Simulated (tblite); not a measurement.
# C4H9OSeSi: the cost of one run

Computed with tblite 0.8.0 and PySCF 2.14.0, with density-fitted response routines of our own, on a single molecule in the gas phase. Atoms are numbered from 0 throughout.

## (1) The molecule as given

16 atoms, charge 0, multiplicity 2; geometry from: force field or distance geometry start.

Bonds of the start (Å): C0–Si1 1.89, Si1–Se2 2.27, Se2–C3 1.95, C3–C4 1.53, C4–O5 1.39, O5–C6 1.41, C6–C3 1.52, C0–H7 1.10, C0–H8 1.10, C0–H9 1.13, Si1–H10 1.46, Si1–H11 1.48, C4–H12 1.12, C4–H13 1.10, C6–H14 1.12, C6–H15 1.11.

## (2) Relaxing the molecule with GFN2-xTB

The job: settings as JSON, then the geometry in Å.

```
{"job": {"kind": "relax", "xc": "GFN2-xTB", "basis": "xTB"}, "charge": 0, "multiplicity": 2}
C      3.282800    -0.052100     0.624000
Si     1.968300    -0.387100    -0.697500
Se     0.003400    -0.500900     0.434200
C     -1.502000     0.136800    -0.635700
C     -2.734800    -0.674200    -0.216400
O     -3.488900     0.494900    -0.163000
C     -2.292300     1.152200     0.178000
H      3.956200     0.776400     0.339700
H      3.825200    -0.997900     0.799500
H      2.788200     0.223500     1.599100
H      1.911600     0.694700    -1.683400
H      2.259500    -1.661100    -1.399600
H     -2.637600    -1.123100     0.801400
H     -3.032400    -1.363800    -1.021800
H     -2.041600     1.111800     1.271300
H     -2.273500     2.178800    -0.241200
```

On the command line:

```sh
$ OMP_NUM_THREADS=1 python probes_run.py task.json out
```

This one command runs all jobs of the session in turn.

**Question.** How long does this first job take on 1 thread of Arm Neoverse N1, shared host, and how much memory does it need?

About 2.2 s, with a peak of 0.18 GiB.
